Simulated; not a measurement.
# ZrTiN2: band edges up the ladder, part 4 of 4

Aim: the gap, band edges and levels at named points of ZrTiN2.

DFT PBEsol, scalar-relativistic, plane waves, PAW. Earlier steps stand in the parts before.

**5. Levels with PBEsol**

Input file input.yaml:

```yaml
crystal:
  lattice:
    - [-4.3980076564, 4.3980076564, 0.0]
    - [-4.3951739762, 0.0028336802, 4.3984137464]
    - [-0.0028336802, 4.3951739762, 4.3984137464]
  atoms:
    - { symbol: Ti, position: [0.75, 0.75, 0.75] }
    - { symbol: Ti, position: [0.25, 0.75, 0.75] }
    - { symbol: Ti, position: [0.75, 0.25, 0.75] }
    - { symbol: Zr, position: [0.75, 0.75, 0.25] }
    - { symbol: Zr, position: [0.25, 0.25, 0.75] }
    - { symbol: Ti, position: [0.25, 0.75, 0.25] }
    - { symbol: Zr, position: [0.75, 0.25, 0.25] }
    - { symbol: Zr, position: [0.25, 0.25, 0.25] }
    - { symbol: "N", position: [0.0059466308, -0.0059466308, -0.0059466308] }
    - { symbol: "N", position: [0.5059466308, -0.0059466308, -0.0059466308] }
    - { symbol: "N", position: [0.0, 0.511879164, -0.011879164] }
    - { symbol: "N", position: [0.0, -0.0114337291, 0.5114337291] }
    - { symbol: "N", position: [0.5, 0.5114337291, -0.0114337291] }
    - { symbol: "N", position: [0.5, -0.011879164, 0.511879164] }
    - { symbol: "N", position: [-0.0059466308, 0.5059466308, 0.5059466308] }
    - { symbol: "N", position: [0.4940533692, 0.5059466308, 0.5059466308] }
basis:
  ecutwfc: 420
kpoints:
  mp_grid: { grid: [8, 8, 8] }
  band_path: { path: [[0.0, 0.0, 0.0], [0.0, -0.5, -0.5]], npoints: 1 }
hamiltonian:
  xc: pbesol
scf:
  occupations: { method: gaussian, width: 0.1 }
  n_extra_bands: 11
output:
  forces: true
  stress: true
  eigenvalues: true
  write_density: true
  write_potential: true
  elf: true
  volumetric_format: npy
```

Run with:

```
$ dft run input.yaml --threads 4 --pin off --max-ram 10240MiB --backend cpu --events-out ev --progress --plain --runs-dir out
```

The log of the run, shortened:

```text
Warning: RAYON_NUM_THREADS=4 ignored (pool sized by the plan → 4); use --threads N
scf.n_extra_bands = 11 over 68 filled bands (N_el = 136.0): the run solves 79 bands
[...]
Pseudopotentials: kind: paw
Pseudopotential: Ti, paw, valence charge 12, recommended cutoff 420 eV (normal), Ti.paw
Pseudopotential: Zr, paw, valence charge 12, recommended cutoff 420 eV (normal), Zr.paw
Pseudopotential: N, paw, valence charge 5, recommended cutoff 420 eV (normal), N.paw
[...]
  atom   5  Zr     0.00000000    -0.00000000     0.00000000
  atom   6  Ti     0.00000000     0.00000000     0.00000000
  atom   7  Zr    -0.00000000     0.00000000    -0.00000000
  atom   8  Zr     0.00000000    -0.00000000     0.00000000
[...]
--- Stress (GPa, compression-positive) ---
       -0.001463       0.006671      -0.000000
        0.006671      -0.001463       0.000000
       -0.000000       0.000000      -0.001789
  P = ⅓ Tr σ = -0.0016 GPa (-0.016 kbar)
--- Band table (eV; the first three rows and the last of 95) ---
[...]
```

It took 53 s on 4 threads of Arm Neoverse N1, shared host; peak memory 1.3 GiB.

Levels at named points, in eV from the top of the last band filled by count:

```tsv
point	band 66	band 67	band 68	band 69	band 70	band 71
Γ	-3.11	-3.08	-1.32	-1.32	-1.31	0.06
top*	-2.89	-0.03	0.00	0.04	0.16	0.16
```

* Points where the relaxation's level has its edges, typed into the path; another level's edges can lie beside them.

**6. All levels side by side**

```tsv
level	k mesh	gap (eV)	least direct gap (eV)	top at	bottom at	CPU time (s)
PBEsol	8×8×8	0.00	0.00	(0.00, -0.50, -0.50)	Γ	210
```

Gaps are by band count over the mesh and the named points; a gap of 0 means that the bands overlap or touch.

**7. Summary of results**

What follows sums up all 4 parts. Changes of volume or cell count from the first structure of part 1.

| quantity | value |
| --- | --- |
| relaxed cell (conventional) | a = 6.220 Å, b = 8.797 Å, c = 6.212 Å, α = 90.00°, β = 90.00°, γ = 90.00° |
| space group (0.01 Å) | Imma (No. 74) |
| volume | 10.62 Å³/atom |
| formation energy (elements from runs with the same settings, not shown) | -1.86 eV/atom |
| gap, PBEsol | 0.00 eV |

The relaxed volume is 7.1 % smaller than at the start. At PBEsol the bands touch or overlap.
